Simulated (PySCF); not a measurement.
# 3-fluoropyridine: runs on many settings, part 2 of 2

PySCF 2.14.0. Atoms count from 0. The steps go on from the part before.

### Step 5. Indirect couplings: PBE0/aug-cc-pVDZ in methanol

Job settings and geometry (Å):

```
{"job": {"kind": "j", "xc": "PBE0", "basis": "aug-cc-pVDZ", "solvent": "methanol"}, "charge": 0, "multiplicity": 1}
F      2.569548     0.248308     0.021193
C      1.239386     0.042973     0.006116
C      0.375337     1.124541     0.032713
C     -0.982942     0.853133     0.015459
C     -1.394105    -0.471858    -0.024690
N     -0.556646    -1.494207    -0.049395
C      0.740157    -1.250433    -0.035125
H      0.760983     2.132061     0.066497
H     -1.704443     1.654631     0.033828
H     -2.443760    -0.731426    -0.036792
H      1.401910    -2.105051    -0.055768
```

Method: PBE0/aug-cc-pVDZ indirect spin-spin coupling, non-relativistic, IEF-PCM methanol.

Standard output:

```text
coarse grid: 10064 points
cycle   1  E = -347.1382197044  dE =  1.321e+00  |g| = 4.312e-01  |ddm| = 1.119e+01
cycle   2  E = -347.1105732389  dE =  2.765e-02  |g| = 5.874e-01  |ddm| = 2.550e+00
cycle   3  E = -347.1754154637  dE = -6.484e-02  |g| = 6.677e-02  |ddm| = 1.128e+00
cycle   4  E = -347.1762875169  dE = -8.721e-04  |g| = 3.039e-02  |ddm| = 2.301e-01
cycle   5  E = -347.1765071452  dE = -2.196e-04  |g| = 7.947e-03  |ddm| = 8.804e-02
cycle   6  E = -347.1765207349  dE = -1.359e-05  |g| = 3.066e-03  |ddm| = 2.935e-02
cycle   7  E = -347.1765229328  dE = -2.198e-06  |g| = 6.842e-04  |ddm| = 6.855e-03
final grid: 100128 points
cycle   8  E = -347.1856729399  dE = -3.490e-05  |g| = 6.946e-03  |ddm| = 2.594e-01
cycle   9  E = -347.1856669633  dE =  5.977e-06  |g| = 9.230e-03  |ddm| = 4.841e-02
cycle  10  E = -347.1856845079  dE = -1.754e-05  |g| = 1.169e-03  |ddm| = 2.016e-02
cycle  11  E = -347.1856847845  dE = -2.766e-07  |g| = 2.154e-04  |ddm| = 3.777e-03
cycle  12  E = -347.1856847922  dE = -7.693e-09  |g| = 1.198e-04  |ddm| = 6.638e-04
cycle  13  E = -347.1856847954  dE = -3.145e-09  |g| = 2.943e-05  |ddm| = 2.824e-04
cycle  14  E = -347.1856847955  dE = -1.950e-10  |g| = 4.871e-06  |ddm| = 6.811e-05
converged SCF energy = -347.1856847955

Indirect spin-spin couplings (Hz)
  i      j    bonds     total        FC       PSO       DSO        SD
  0 F    1 C    1   -204.964  -206.340    -3.198     1.010     3.565
  0 F    2 C    2     23.461    34.213   -14.019    -0.120     3.387
  0 F    3 C    3      1.385     2.318     1.118    -0.349    -1.703
  0 F    4 C    4      8.050     3.361    -0.019    -0.328     5.035
  0 F    5 N    3      4.622     4.704    -0.780     0.152     0.546
  0 F    6 C    2     25.176    34.544   -12.837    -0.078     3.546
  0 F    7 H    3      3.062     6.753    -2.785    -0.120    -0.786
  0 F    8 H    4      3.666     4.217     0.990    -1.423    -0.118
  0 F    9 H    5      0.251     1.580     0.451    -1.492    -0.289
  0 F   10 H    3     -3.963    -1.247    -1.908    -0.114    -0.695
  1 C    2 C    1    145.317   151.042    -6.042     0.317         -
  1 C    3 C    2     -3.814    -3.882     0.037     0.031         -
  1 C    4 C    3      6.742     6.131     0.577     0.033         -
  1 C    5 N    2      3.939     3.422    -0.048    -0.001     0.566
  1 C    6 C    1    142.749   148.402    -5.991     0.337         -
  1 C    7 H    2     -3.722    -2.624    -0.916    -0.182         -
  1 C    8 H    3      7.996     8.201     0.226    -0.430         -
  1 C    9 H    4     -2.567    -2.476     0.312    -0.403         -
  1 C   10 H    2      1.916     2.914    -0.819    -0.180         -
  2 C    3 C    1    134.482   140.550    -6.312     0.245         -
  2 C    4 C    2     -7.522    -7.641     0.121    -0.002         -
  2 C    5 N    3     -3.936    -2.686    -0.164     0.009    -1.094
  2 C    6 C    2     -2.032    -2.288     0.257    -0.001         -
  2 C    7 H    1    176.174   175.424    -0.220     0.969         -
  2 C    8 H    2     -0.077     1.198    -0.950    -0.325         -
  2 C    9 H    3      6.542     6.811     0.242    -0.511         -
  2 C   10 H    3      3.719     3.887     0.358    -0.526         -
  3 C    4 C    1    127.108   133.087    -6.230     0.252         -
  3 C    5 N    2      3.304     2.994    -0.156     0.017     0.449
  3 C    6 C    3      3.874     3.536     0.340    -0.003         -
  3 C    7 H    2     -1.350    -0.085    -0.920    -0.345         -
  3 C    8 H    1    172.223   171.515    -0.182     0.890         -
  3 C    9 H    2      8.175     9.300    -0.779    -0.345         -
  3 C   10 H    4     -2.457    -2.325     0.348    -0.480         -
  4 C    5 N    1    -16.340   -20.619     4.968    -0.097    -0.591
  4 C    6 C    2    -10.604   -10.246    -0.316    -0.042         -
  4 C    7 H    3      6.184     6.435     0.244    -0.495         -
  4 C    8 H    2      0.889     2.164    -0.968    -0.307         -
  4 C    9 H    1    181.392   180.697    -0.294     0.989         -
  4 C   10 H    3      8.912     9.357     0.174    -0.619         -
  5 N    6 C    1    -15.970   -20.163     4.849    -0.102    -0.554
  5 N    7 H    4      0.466     0.431    -0.160     0.196    -0.001
  5 N    8 H    3     -1.654    -1.835    -0.069     0.224     0.026
  5 N    9 H    2     -8.090    -9.160     1.011     0.123    -0.063
  5 N   10 H    2     -7.290    -8.335     0.987     0.123    -0.066
  6 C    7 H    3      3.323     3.485     0.343    -0.505         -
  6 C    8 H    4     -2.121    -1.962     0.305    -0.464         -
  6 C    9 H    3      9.456     9.891     0.183    -0.617         -
  6 C   10 H    1    186.849   186.079    -0.315     1.085         -
  7 H    8 H    3      5.958     6.169     0.288    -0.499         -
  7 H   10 H    4      1.509     2.140     1.423    -2.053         -
  8 H    9 H    3      3.148     3.312     0.338    -0.502         -
  9 H   10 H    4     -1.386    -0.726     1.406    -2.066         -
```

It took 27 s on 1 thread of Intel Xeon Platinum 8375C at 2.90GHz, shared host; peak memory 0.84 GiB.

This basis has no tight s functions, so the Fermi-contact terms are rough.

A choice of the couplings up to four bonds, sorted by the number of bonds; isotopes 13C, 19F, 1H, 15N:

```tsv
pair	bonds	J (Hz)	Fermi contact (Hz)	dihedral (°)
F0–C1	1	-205.0	-206.3	–
C6–H10	1	186.8	186.1	–
C4–H9	1	181.4	180.7	–
C2–H7	1	176.2	175.4	–
C3–H8	1	172.2	171.5	–
C1–C2	1	145.3	151.0	–
C1–C6	1	142.7	148.4	–
C2–C3	1	134.5	140.6	–
C3–C4	1	127.1	133.1	–
F0–C6	2	25.2	34.5	–
F0–C2	2	23.5	34.2	–
C4–C6	2	-10.6	-10.2	–
C3–H9	2	8.2	9.3	–
N5–H9	2	-8.1	-9.2	–
C2–C4	2	-7.5	-7.6	–
N5–H10	2	-7.3	-8.3	–
C1–N5	2	3.9	3.4	–
C1–C3	2	-3.8	-3.9	–
C6–H9	3	9.5	9.9	-180
C4–H10	3	8.9	9.4	180
C1–H8	3	8.0	8.2	-180
C1–C4	3	6.7	6.1	–
C2–H9	3	6.5	6.8	180
C4–H7	3	6.2	6.4	-180
H7–H8	3	6.0	6.2	0
F0–N5	3	4.6	4.7	180
F0–H10	3	-4.0	-1.2	0
F0–C4	4	8.1	3.4	–
F0–H8	4	3.7	4.2	–
C1–H9	4	-2.6	-2.5	–
C3–H10	4	-2.5	-2.3	–
C6–H8	4	-2.1	-2.0	–
H7–H10	4	1.5	2.1	–
H9–H10	4	-1.4	-0.7	–
```

The spin-dipole term was solved for some atoms only; pairs without it lack that part.

Quadrupole couplings from the field gradients of the same density:

```tsv
atom	isotope	eQq/h (MHz)	η
N5	14N	-4.671	0.35
```

Shifts (BLYP/pcSseg-1, unscaled) and these couplings together give the proton spectrum at 300 MHz below.

1H NMR δ 8.68 (dt, J = 4.0, 1.4 Hz, 1H), 8.59 (dd, J = 3.1, 1.4 Hz, 1H), 7.30 (ddd, J = 6.0, 3.1, 1.5 Hz, 1H), 7.17 (ddd, J = 6.0, 3.7, 3.1 Hz, 1H).

### Step 6. Excited states and response: LDA/aug-pcSseg-1

Same as in step 5 but for these lines:

```diff
@@ -1,2 +1,2 @@
-{"job": {"kind": "j", "xc": "PBE0", "basis": "aug-cc-pVDZ", "solvent": "methanol"}, "charge": 0, "multiplicity": 1}
+{"job": {"kind": "uv", "xc": "LDA", "basis": "aug-pcSseg-1", "nstates": 6, "ntriplets": 2, "tda": false}, "charge": 0, "multiplicity": 1}
 F      2.569548     0.248308     0.021193
```

Level: TDDFT LDA/aug-pcSseg-1, vertical, gas phase, core orbitals frozen in the response.

Standard output:

```text
coarse grid: 10064 points
cycle   1  E = -344.5491846206  dE =  1.050e+00  |g| = 5.169e-01  |ddm| = 9.177e+00
cycle   2  E = -344.4413649054  dE =  1.078e-01  |g| = 8.780e-01  |ddm| = 4.210e+00
cycle   3  E = -344.5971636734  dE = -1.558e-01  |g| = 2.154e-01  |ddm| = 2.835e+00
cycle   4  E = -344.6083980811  dE = -1.123e-02  |g| = 6.901e-02  |ddm| = 6.721e-01
cycle   5  E = -344.6094722750  dE = -1.074e-03  |g| = 2.288e-02  |ddm| = 2.600e-01
cycle   6  E = -344.6095853992  dE = -1.131e-04  |g| = 7.772e-03  |ddm| = 7.642e-02
cycle   7  E = -344.6095956227  dE = -1.022e-05  |g| = 4.476e-03  |ddm| = 2.634e-02
cycle   8  E = -344.6096009923  dE = -5.370e-06  |g| = 5.727e-04  |ddm| = 1.307e-02
final grid: 100128 points
cycle   9  E = -344.6770086092  dE = -4.450e-05  |g| = 4.593e-03  |ddm| = 2.429e-01
cycle  10  E = -344.6769977274  dE =  1.088e-05  |g| = 8.903e-03  |ddm| = 3.798e-02
cycle  11  E = -344.6770127513  dE = -1.502e-05  |g| = 1.252e-03  |ddm| = 2.151e-02
cycle  12  E = -344.6770130600  dE = -3.086e-07  |g| = 3.974e-04  |ddm| = 5.231e-03
cycle  13  E = -344.6770130845  dE = -2.459e-08  |g| = 2.618e-04  |ddm| = 1.467e-03
cycle  14  E = -344.6770131021  dE = -1.754e-08  |g| = 2.585e-05  |ddm| = 6.043e-04
cycle  15  E = -344.6770131022  dE = -6.992e-11  |g| = 1.913e-05  |ddm| = 1.109e-04
converged SCF energy = -344.6770131022

Static polarisability (au): isotropic 65.048, principal 40.535 73.774 80.837

Singlet excitations
state   eV       nm        f      main configurations
  1   4.2486    291.8   0.00271   H->L 0.94
  2   4.5692    271.3   0.00038   H->L+1 0.94
  3   5.2229    237.4   0.04577   H-1->L 0.81, H-2->L+1 0.18
  4   5.7688    214.9   0.00833   H->L+2 1.00
  5   6.1731    200.8   0.02699   H-1->L+1 0.69, H-2->L 0.25
  6   6.2661    197.9   0.00908   H->L+3 0.99

Triplet excitations (Tamm-Dancoff, eV): 3.7620 4.3239
```

Run time: 23 s. Hardware: 1 thread of Intel Xeon Platinum 8375C at 2.90GHz, shared host; peak memory 0.74 GiB.

This run: HOMO -6.28 eV, LUMO -2.30 eV; lowest singlet 4.25 eV.

### Step 7. Comparing the runs: electronic excitations

Excitations and ground-state properties, with basis size and wall time:

```tsv
run	lowest singlet (eV)	brightest (eV)	f	gap (eV)	α (Å³)	μ (D)	functions	time
PBE0/cc-pVDZ	4.96	8.08	0.574	6.64	7.76	1.86	118	14 s
LDA/aug-pcSseg-1	4.25	5.22	0.046	3.98	9.64	2.03	218	23 s
```

### Step 8. Outcome

What follows sums up all 2 parts.

| quantity | value |
| --- | --- |
| 13C shifts against TMS (BLYP/pcSseg-1) | 171.0, 149.0, 142.3, 127.8, 125.8 ppm |
| 1H shifts against TMS (BLYP/pcSseg-1) | 8.68, 8.59, 7.30, 7.17 ppm |
| 19F shifts against CFCl3 (BLYP/pcSseg-1) | -138.3 ppm |
| 15N shifts against NH3 (BLYP/pcSseg-1) | 371.0 ppm |
| potential on the surface of density 0.002 e/bohr³, 1st and 99th percentile | -1.55 V and 1.14 V |
| lowest singlet (PBE0/cc-pVDZ) | 4.96 eV (250 nm), f = 0.004 |
| brightest single state of those computed | state 5, 8.08 eV, f = 0.574 |
| largest coupling of the table (PBE0/aug-cc-pVDZ) | 1J(F,C) F0–C1, -205.0 Hz |
| range of the lowest singlet | 4.25 to 4.96 eV |
| property runs in this session | 5, of which 1 failed and 0 gave unsound results |

In words: Single values in the summary come from the first sound run of each kind (BLYP/pcSseg-1; PBE0/cc-pVDZ; PBE0/aug-cc-pVDZ), which need not be the best level. At BLYP/pcSseg-1: The largest span, 714 ppm, is at N5, where the paramagnetic term is -437 ppm. NICS(1)zz of -27 ppm above the planar ring from C1 marks a diatropic (aromatic) ring current. At BLYP/pcSseg-1, counted by nearest atom on the grid, the HOMO lies on N5 68 %, the LUMO on N5 24 %; C2 24 %. The first singlet state (HOMO−1→LUMO 0.99) lies at 4.96 eV and is weak; of the 25 states computed, the strongest absorption comes from state 5 at 8.08 eV. At PBE0/cc-pVDZ, states above −ε(HOMO) (7.49 eV) lie where TDDFT describes them poorly and they hang on the basis; the brightest is among them. The basis of PBE0/cc-pVDZ has no diffuse functions, so Rydberg states are missing and the high states are unreliable. Of the pairs tabulated at PBE0/aug-cc-pVDZ, F0–C1 couples most strongly (-205.0 Hz; Fermi contact -206.3 Hz). The lowest singlet runs from 4.25 eV (LDA/aug-pcSseg-1) to 4.96 eV (PBE0/cc-pVDZ), while the orbital gap spans 3.98 to 6.64 eV. Some runs use the Tamm-Dancoff approximation and others full TDDFT, which shifts states apart from functional and basis. The lowest state need not be the same one in every run. The runs solved for a few states only, so the brightest column depends on that window. Couplings from bases without tight functions are rough.
